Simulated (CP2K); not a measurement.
**BH2O2F (SMILES OB(O)F) at PM6**

What is the vertical electron affinity of BH2O2F at PM6? 

The calculation is run with CP2K 2026.2.

3 further runs of the same task are left out: 3 that didn't finish.

## 1. The molecule

BH2O2F has 6 atoms, charge 0, and is taken as a singlet. As SMILES, `OB(O)F`. Geometry: relaxed at PBE0-D4/def2-TZVP. This is one conformer, not always the lowest.

Bond lengths: O1–B2 1.360 Å, B2–O3 1.352 Å, B2–F4 1.333 Å, O1–H5 0.960 Å, O3–H6 0.960 Å. Angles: O1–B2–O3 121.6°, O1–B2–F4 120.5°, O3–B2–F4 117.9°, B2–O1–H5 113.1°, B2–O3–H6 112.5°.

## 2. The energy at PM6

Input file gas.inp:

```
&GLOBAL
 PROJECT gas
 RUN_TYPE ENERGY
 PRINT_LEVEL MEDIUM
&END GLOBAL
&FORCE_EVAL
 METHOD QS
 &DFT
  CHARGE 0
  MULTIPLICITY 1
  &QS
   METHOD PM6
   EPS_DEFAULT 1.0E-10
   &SE
    &COULOMB
     CUTOFF [angstrom] 50
     RC_RANGE [angstrom] 0
    &END COULOMB
    &EXCHANGE
     CUTOFF [angstrom] 50
     RC_RANGE [angstrom] 0
    &END EXCHANGE
   &END SE
  &END QS
  &POISSON
   PERIODIC NONE
   POISSON_SOLVER ANALYTIC
  &END POISSON
  &SCF
   SCF_GUESS ATOMIC
   EPS_SCF 1.0E-07
   MAX_SCF 80
   ADDED_MOS 4
   &DIAGONALIZATION
    ALGORITHM STANDARD
   &END DIAGONALIZATION
   &MIXING
    METHOD DIRECT_P_MIXING
    ALPHA 0.4
   &END MIXING
  &END SCF
  &PRINT
   &MOMENTS
    PERIODIC F
    REFERENCE COM
    MAX_MOMENT 1
   &END MOMENTS
   &MO ON
    ENERGIES T
    OCCUPATION_NUMBERS T
    NDIGITS 6
    &EACH
     QS_SCF 0
    &END EACH
    ADD_LAST NUMERIC
   &END MO
   &HIRSHFELD OFF
   &END HIRSHFELD
  &END PRINT
 &END DFT
 &SUBSYS
  &CELL
   ABC [angstrom] 18.5 18.3 18
   PERIODIC NONE
  &END CELL
  &COORD
   O     -0.477500     0.971000    -0.208400
   B     -0.023800    -0.307500    -0.106500
   O      0.989400    -0.635200     0.726100
   F     -0.573100    -1.280600    -0.833200
   H     -1.198900     1.066100    -0.834300
   H      1.326000     0.122200     1.210000
  &END COORD
  &TOPOLOGY
   &CENTER_COORDINATES
   &END CENTER_COORDINATES
  &END TOPOLOGY
 &END SUBSYS
&END FORCE_EVAL
```

The run is started by

```bash
$ OMP_NUM_THREADS=1 cp2k.psmp gas.inp > gas.out
```

The program printed:

```text
CP2K| version string:                                       CP2K version 2026.2
[...]
 GLOBAL| Method name                                                        CP2K
[...]
 GLOBAL| Run type                                                         ENERGY
[...]
                             - Atoms:                                          6
[...]
                             - Spherical basis functions:                     18
[...]
 Number of electrons:                                                         24
[...]
     1 P_Mix/Diag. 0.40E+00    0.0     0.59554581       -37.3332105693 -3.73E+01
[...]
    16 DIIS/Diag.  0.49E-07    0.0     0.00000007       -41.9447379612 -5.61E-13
  *** SCF run converged in    16 steps ***
  Core-core repulsion energy [eV]:                           1382.60578140687790
  Core Hamiltonian energy [eV]:                             -1935.98604248230595
  Two-electron integral energy [eV]:                        -1175.98820870033524
  Electronic energy [eV]:                                   -2523.98014683247357
  Total energy [eV]:                                        -1141.37436542559567
  Atomic reference energy [eV]:                              1130.83043406291426
  Heat of formation [kcal/mol]:                              -243.14885279001462
[...]
 SE_DIPOLE| Moment [Debye]          0.40310922      -1.91376939      -0.09524006
 SE_DIPOLE| Derivative [a.u.]       0.00000000       0.00000000       0.00000000
 ENERGY| Total FORCE_EVAL ( QS ) energy [hartree]            -41.944737961226238
[...]
```

It took 0.22 s on 1 thread of Arm Neoverse V2, shared host.

## 3. The doublet anion

Input file run.inp:

```
&FORCE_EVAL
   METHOD QUICKSTEP
   &DFT
      CHARGE -1
      MULTIPLICITY 2
      UKS T
      &QS
         METHOD PM6
         EPS_DEFAULT 1.0E-10
         &SE
            &COULOMB
               CUTOFF [angstrom] 50
               RC_RANGE [angstrom] 0
            &END COULOMB
            &EXCHANGE
               CUTOFF [angstrom] 50
               RC_RANGE [angstrom] 0
            &END EXCHANGE
         &END SE
      &END QS
      &POISSON
         PERIODIC NONE
         POISSON_SOLVER ANALYTIC
      &END POISSON
      &SCF
         SCF_GUESS ATOMIC
         EPS_SCF 1.0E-07
         MAX_SCF 80
         ADDED_MOS 4
         &DIAGONALIZATION
            ALGORITHM STANDARD
         &END DIAGONALIZATION
         &MIXING
            METHOD DIRECT_P_MIXING
            ALPHA 0.4
         &END MIXING
      &END SCF
      &PRINT
         &MOMENTS
            PERIODIC F
            REFERENCE COM
            MAX_MOMENT 1
         &END MOMENTS
         &MO ON
            ENERGIES T
            OCCUPATION_NUMBERS T
            NDIGITS 6
            &EACH
               QS_SCF 0
            &END EACH
            ADD_LAST NUMERIC
         &END MO
         &HIRSHFELD OFF
         &END HIRSHFELD
      &END PRINT
   &END DFT
   &SUBSYS
      &CELL
         ABC 18.5 18.3 18
         PERIODIC NONE
      &END CELL
      &COORD
         O     -0.477500     0.971000    -0.208400
         B     -0.023800    -0.307500    -0.106500
         O      0.989400    -0.635200     0.726100
         F     -0.573100    -1.280600    -0.833200
         H     -1.198900     1.066100    -0.834300
         H      1.326000     0.122200     1.210000
      &END COORD
      &TOPOLOGY
         &CENTER_COORDINATES
         &END CENTER_COORDINATES
      &END TOPOLOGY
   &END SUBSYS
&END FORCE_EVAL
&GLOBAL
   PROJECT_NAME run
   RUN_TYPE ENERGY
   PRINT_LEVEL MEDIUM
&END GLOBAL
```

The run is started by

```bash
$ OMP_NUM_THREADS=1 cp2k.psmp -i run.inp -o run.out
```

The program printed:

```text
CP2K| version string:                                       CP2K version 2026.2
[...]
 GLOBAL| Method name                                                        CP2K
[...]
 GLOBAL| Run type                                                         ENERGY
[...]
                             - Atoms:                                          6
[...]
                             - Spherical basis functions:                     18
[...]
 Number of electrons:                                                         13
[...]
     1 P_Mix/Diag. 0.40E+00    0.0     0.55031889       -37.6988159073 -3.77E+01
[...]
    68 DIIS/Diag.  0.59E-07    0.0     0.00000010       -41.9073126242 -7.11E-14
  *** SCF run converged in    68 steps ***
  Core-core repulsion energy [eV]:                           1382.60578140687790
  Core Hamiltonian energy [eV]:                             -1971.46028830615160
  Two-electron integral energy [eV]:                        -1103.00292662840138
  Electronic energy [eV]:                                   -2522.96175162035206
  Total energy [eV]:                                        -1140.35597021347462
  Atomic reference energy [eV]:                              1130.83043406291426
  Heat of formation [kcal/mol]:                              -219.66409942842853
[...]
 SE_DIPOLE| Moment [Debye]          0.47184761      -1.31740722       0.10773965
 SE_DIPOLE| Derivative [a.u.]       0.00000000       0.00000000       0.00000000
 ENERGY| Total FORCE_EVAL ( QS ) energy [hartree]            -41.907312624187540
[...]
```

Wall time 0.32 s (1 thread of Arm Neoverse V2, shared host).

## 4. Results

At PM6:

| quantity | value |
| --- | --- |
| singlet BH2O2F: total energy | -41.94474 Eh |
| singlet BH2O2F: dipole moment | 1.96 D |
| singlet BH2O2F: HOMO energy | -12.61 eV |
| singlet BH2O2F: LUMO energy | 1.13 eV |
| singlet BH2O2F: HOMO–LUMO gap | 13.74 eV |
| singlet BH2O2F: heat of formation | -243.1 kcal/mol |
| doublet anion: total energy | -41.90731 Eh |
| doublet anion: HOMO energy (highest over α and β) | 0.90 eV |
| doublet anion: LUMO energy (lowest over α and β) | 7.95 eV |
| doublet anion: heat of formation | -219.7 kcal/mol |
| vertical electron affinity (to the doublet anion) | -1.018 eV |

In words: The anion lies 1.02 eV (23 kcal/mol) above the neutral: the electron isn't bound at this level. The HOMO (doublet anion) lies at positive energy, 0.90 eV: the electron is unbound at this level or held by a compact basis; values depend on the basis.
